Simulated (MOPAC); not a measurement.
# B2PN2H9 (SMILES N[B@@H-]1[NH2+][BH2-][P@H2+]1): a chain of runs, part 2 of 2

MOPAC 23.2.5.

## (5) Base: a transition-state search at AM1 (run 4)

b2h9n2p.mop reads:

```
am1 gnorm=0.1 ts cycles=150 aux(precision=9) threads=1
B2H9N2P ts

N      0.573812 1     2.105015 1     0.272630 1
B     -0.493251 1     1.135492 1     0.288499 1
N     -0.454215 1    -0.192823 1     0.995764 1
B      0.572409 1    -1.066929 1     0.281543 1
P      0.042630 1    -0.809085 1    -1.458716 1
H      0.671775 1     2.560143 1    -0.611853 1
H      1.443763 1     2.037937 1     0.750064 1
H     -0.726538 1     2.398733 1     0.647404 1
H     -0.239979 1    -0.137983 1     1.975187 1
H     -1.357827 1    -0.607015 1     0.843832 1
H      1.675913 1    -0.596210 1     0.403453 1
H      0.448510 1    -2.225024 1     0.585605 1
H     -0.678336 1    -1.946244 1    -1.683556 1
H      1.204233 1    -1.217262 1    -2.050223 1
```

Started as:

```console
mopac b2h9n2p.mop
```

b2h9n2p.out:

```text
MOPAC v23.2.5
AM1 CALCULATION RESULTS
[...]
 *  GNORM      - EXIT WHEN GRADIENT NORM DROPS BELOW 0.100
[...]
           Empirical Formula: H9 N2 B2 P  =    14 atoms
      MOLECULAR POINT GROUP   :   C1
[...]
 CYCLE:     1 TIME:   0.109 TIME LEFT:  2.00D  GRAD.:    25.128 HEAT:  4.795056
[...]
 CYCLE:    59 TIME:   0.000 TIME LEFT:  2.00D  GRAD.:     0.070 HEAT:  2.337678
[...]
     SCF FIELD WAS ACHIEVED
[...]
          FINAL HEAT OF FORMATION =          2.33768 KCAL/MOL =       9.78085 KJ/MOL
          COSMO AREA              =        129.10 SQUARE ANGSTROMS
          COSMO VOLUME            =        119.86 CUBIC ANGSTROMS
          GRADIENT NORM           =          0.06965          =       0.01862 PER ATOM
          IONIZATION POTENTIAL    =          8.154710 EV
          HOMO LUMO ENERGIES (EV) =         -8.155  1.094
          NO. OF FILLED LEVELS    =         15
          MOLECULAR WEIGHT        =         89.6783         POINT GROUP:  C1
[...]
              NET ATOMIC CHARGES AND DIPOLE CONTRIBUTIONS
  ATOM NO.   TYPE          CHARGE      No. of ELECS.   s-Pop       p-Pop
    1          N          -0.406131        5.4061     1.60455     3.80158
    2          B           0.116268        2.8837     1.56876     1.31497
    3          N          -0.192344        5.1923     1.48555     3.70680
    4          B          -0.038145        3.0381     1.17285     1.86530
    5          P          -0.508287        5.5083     1.79173     3.71656
    6          H           0.191055        0.8089     0.80894
    7          H           0.125343        0.8747     0.87466
    8          H           0.320994        0.6790     0.67901
    9          H           0.169686        0.8303     0.83031
   10          H           0.200155        0.7998     0.79985
   11          H          -0.084070        1.0841     1.08407
   12          H          -0.085420        1.0854     1.08542
[...]
 DIPOLE           X         Y         Z       TOTAL
 POINT-CHG.    -2.518     4.908     2.698     6.140
 HYBRID         1.675    -1.754     1.014     2.629
 SUM           -0.842     3.154     3.711     4.943
[...]
 * JOB ENDED NORMALLY *
[...]
```

Run time: 0.37 s. Hardware: 1 thread of Arm Neoverse N1, shared host.

The path in brief:

| step | energy from the first frame kept (eV) | largest force (eV/Å) |
| --- | --- | --- |
| 0 | 0.0000 | 0.8507 |
| 3 | -0.0299 | 0.5115 |
| 6 | -0.0786 | 0.5723 |
| 9 | -0.0936 | 0.6895 |
| 12 | -0.1015 | 0.0740 |
| 15 | -0.1034 | 0.0813 |
| 18 | -0.1041 | 0.0666 |
| 21 | -0.1048 | 0.0602 |
| 24 | -0.1057 | 0.0617 |
| 27 | -0.1062 | 0.0362 |
| 30 | -0.1064 | 0.0103 |
| 33 | -0.1064 | 0.0143 |
| 36 | -0.1064 | 0.0240 |
| 39 | -0.1065 | 0.0163 |
| 42 | -0.1062 | 0.0115 |
| 45 | -0.1065 | 0.0173 |
| 48 | -0.1065 | 0.0095 |
| 51 | -0.1065 | 0.0068 |
| 54 | -0.1066 | 0.0075 |
| 57 | -0.1066 | 0.0038 |
| 58 | -0.1066 | 0.0015 |

After the run. Bond lengths: N1–B2 1.482 Å, B2–N3 1.502 Å, N3–B4 1.533 Å, B4–P5 1.840 Å, N1–H6 1.000 Å, N1–H7 1.000 Å, B2–H8 1.343 Å, N3–H9 1.003 Å, N3–H10 1.003 Å, B4–H11 1.205 Å, B4–H12 1.204 Å, P5–H13 1.365 Å, P5–H14 1.365 Å. Some angles: N1–B2–N3 123.4°, B2–N3–B4 100.1°, N3–B4–P5 100.0°, N1–B2–H8 56.4°, N3–B2–H8 147.5°, B2–N1–H6 114.7°, B2–N1–H7 125.3°, B2–N3–H9 118.5°, B2–N3–H10 107.1°, B4–N3–H9 110.5°.

## (6) Base: vibrational wavenumbers at AM1 (run 5)

run.mop reads:

```
AM1 SINGLET FORCE AUX(PRECISION=6) T=10M THREADS=1
B2H9N2P frequencies

N      0.499843 1     2.181323 1     0.337686 1
B     -0.377032 1     1.001219 1     0.149569 1
N     -0.359582 1    -0.195730 1     1.056117 1
B      0.570434 1    -1.120069 1     0.262612 1
P     -0.005286 1    -0.761443 1    -1.447522 1
H      1.094837 1     2.388676 1    -0.439352 1
H      0.945336 1     2.439651 1     1.195436 1
H     -0.780663 1     2.266583 1    -0.048076 1
H     -0.025040 1    -0.081120 1     1.994547 1
H     -1.278839 1    -0.595291 1     1.034370 1
H      1.710079 1    -0.737967 1     0.346682 1
H      0.370269 1    -2.275358 1     0.534683 1
H     -0.857470 1    -1.807290 1    -1.654312 1
H      1.077451 1    -1.254775 1    -2.116633 1
```

Started as:

```console
mopac run.mop
```

run.out:

```text
MOPAC v23.2.5
AM1 CALCULATION RESULTS
[...]
           Empirical Formula: H9 N2 B2 P  =    14 atoms
      MOLECULAR POINT GROUP   :   C1
[...]
 DIPOLE           X         Y         Z       TOTAL
 POINT-CHG.    -2.760    -0.948     5.402     6.140
 HYBRID         0.276     2.249    -1.332     2.629
 SUM           -2.484     1.301     4.070     4.943
          GRADIENT NORM =   0.14956
[...]
         ENERGY IS NOT MEANINGFULL. ZERO POINT ENERGY PRINTED
[...]
 FREQUENCY         -1877.80         B  2 -- H  8         -54.5% (-94.1%)     13.0%
[...]
 FREQUENCY            85.91         N  3 -- B  4         +19.5% (816.6%)      0.0%
[...]
 FREQUENCY          3397.19         N  1 -- H  7         +83.7% ( 93.3%)     99.2%
[...]
 FREQUENCY          3407.34         N  3 -- H  9         +59.4% ( 79.6%)     98.3%
[...]
 FREQUENCY          3455.71         N  1 -- H  6         +86.6% ( 92.3%)     99.7%
[...]
 FREQUENCY          3457.67         N  3 -- H 10         +61.6% ( 77.5%)     98.5%
[...]
           FORCE CONSTANT IN CARTESIAN COORDINATES (Millidynes/A)
    ATOM   CHEMICAL       X               Y               Z
   NUMBER   SYMBOL  FORCE CONSTANT  FORCE CONSTANT  FORCE CONSTANT
      1       N        8.879830        6.288504        5.744126
      2       B        4.588998        4.790563        1.258493
      3       N        9.189122        9.041095        6.988764
      4       B        8.689119        5.051941        5.337813
      5       P        4.601995        3.748957        4.908342
      6       H        1.869824        2.077454        4.077079
      7       H        2.627704        3.964463        1.206251
      8       H       -1.283683        1.971698        1.680243
      9       H        1.827961        4.810442        1.500889
     10       H        5.104348        1.104534        2.003064
[...]
 * JOB ENDED NORMALLY *
[...]
```

Run time: 0.3 s. Hardware: 1 thread of Arm Neoverse N1, shared host.

## (7) Base: the intrinsic reaction coordinate at AM1 (path step 0.1 angstrom) (run 6)

calc.mop reads:

```
AM1 X-PRIORITY=0.1 IRC=1* CYCLES=60 AUX(PRECISION=6) THREADS=1
B2H9N2P, AM1

N 0.499843 1 2.181323 1 0.337686 1
B -0.377032 1 1.001219 1 0.149569 1
N -0.359582 1 -0.195730 1 1.056117 1
B 0.570434 1 -1.120069 1 0.262612 1
P -0.005286 1 -0.761443 1 -1.447522 1
H 1.094837 1 2.388676 1 -0.439352 1
H 0.945336 1 2.439651 1 1.195436 1
H -0.780663 1 2.266583 1 -0.048076 1
H -0.025040 1 -0.081120 1 1.994547 1
H -1.278839 1 -0.595291 1 1.034370 1
H 1.710079 1 -0.737967 1 0.346682 1
H 0.370269 1 -2.275358 1 0.534683 1
H -0.857470 1 -1.807290 1 -1.654312 1
H 1.077451 1 -1.254775 1 -2.116633 1
```

Started as:

```console
mopac calc.mop
```

calc.out:

```text
MOPAC v23.2.5
AM1 CALCULATION RESULTS
[...]
          CARTESIAN COORDINATES
    NO.       ATOM           X           Y           Z
     1         N          0.4998      2.1813      0.3377
     2         B         -0.3770      1.0012      0.1496
     3         N         -0.3596     -0.1957      1.0561
     4         B          0.5704     -1.1201      0.2626
     5         P         -0.0053     -0.7614     -1.4475
     6         H          1.0948      2.3887     -0.4394
     7         H          0.9453      2.4397      1.1954
     8         H         -0.7807      2.2666     -0.0481
     9         H         -0.0250     -0.0811      1.9945
    10         H         -1.2788     -0.5953      1.0344
    11         H          1.7101     -0.7380      0.3467
[...]
           Empirical Formula: H9 N2 B2 P  =    14 atoms
      MOLECULAR POINT GROUP   :   C1
[...]
 DIPOLE           X         Y         Z       TOTAL
 POINT-CHG.    -2.760    -0.949     5.402     6.140
 HYBRID         0.276     2.250    -1.332     2.629
 SUM           -2.484     1.301     4.071     4.943
          GRADIENT NORM =   0.17411
[...]
     POINT   POTENTIAL  +  ENERGY LOST   =   TOTAL      ERROR    REF%   MOVEMENT
       1       2.33768      0.00000          2.33768   0.00000     1   %  0.0000
[...]
     POINT   POTENTIAL  +  ENERGY LOST   =   TOTAL      ERROR    REF%   MOVEMENT
       1       2.33768      0.00000          2.33768   0.00000     1   %  0.0000
[...]
 * JOB ENDED NORMALLY *
[...]
```

Run time: 7.5 s. Hardware: 1 thread of Arm Neoverse N1, shared host.

The path in brief:

| step | energy from the first frame kept (eV) |
| --- | --- |
| 0 | 0.0000 |
| 5 | 0.0018 |
| 10 | 0.0084 |
| 15 | 0.0503 |
| 20 | 0.1500 |
| 25 | 0.3307 |
| 30 | 0.7022 |
| 35 | 1.3811 |
| 40 | 2.4090 |
| 45 | 3.1215 |
| 50 | 2.5342 |
| 55 | 2.0518 |
| 60 | 1.8850 |
| 65 | 1.8337 |
| 70 | 1.8170 |
| 75 | 1.8102 |
| 80 | 1.8051 |
| 85 | 1.8005 |
| 90 | 1.7967 |
| 95 | 1.7929 |
| 100 | 1.7891 |
| 104 | 1.7865 |

## (8) Results

The summary covers parts 1 to 2.

| quantity | value |
| --- | --- |
| run 1, AM1: dipole moment | 2.70 D |
| run 1, AM1: HOMO energy | -8.99 eV |
| run 1, AM1: LUMO energy | 1.47 eV |
| run 1, AM1: HOMO–LUMO gap | 10.46 eV |
| run 1, AM1: heat of formation | -65.2 kcal/mol |
| base, run 2: dipole moment | 6.26 D |
| base, run 2: HOMO energy | -8.07 eV |
| base, run 2: LUMO energy | 2.23 eV |
| base, run 2: HOMO–LUMO gap | 10.30 eV |
| base, run 2: heat of formation | -28.5 kcal/mol |
| run 3, AM1: dipole moment | 5.11 D |
| run 3, AM1: HOMO energy | -8.46 eV |
| run 3, AM1: LUMO energy | 0.66 eV |
| run 3, AM1: HOMO–LUMO gap | 9.12 eV |
| run 3, AM1: heat of formation | 4.7 kcal/mol |
| base, run 4: dipole moment | 4.94 D |
| base, run 4: HOMO energy | -8.15 eV |
| base, run 4: LUMO energy | 1.09 eV |
| base, run 4: HOMO–LUMO gap | 9.25 eV |
| base, run 4: heat of formation | 2.3 kcal/mol |
| base, run 5: heat of formation | 2.3 kcal/mol |
| base, run 5: lowest harmonic wavenumber | 1878i cm⁻¹ (imaginary) |
| base, run 5: highest harmonic wavenumber | 3458 cm⁻¹ |
| base, run 6: heat of formation | 2.3 kcal/mol |

The optimisation (run 1, AM1) took 98 steps and changed the energy by -1.075 eV. The optimisation (base, run 2) took 149 steps and changed the energy by -6.438 eV. 1 mode is imaginary (lowest 1878i cm⁻¹): a first-order saddle point.
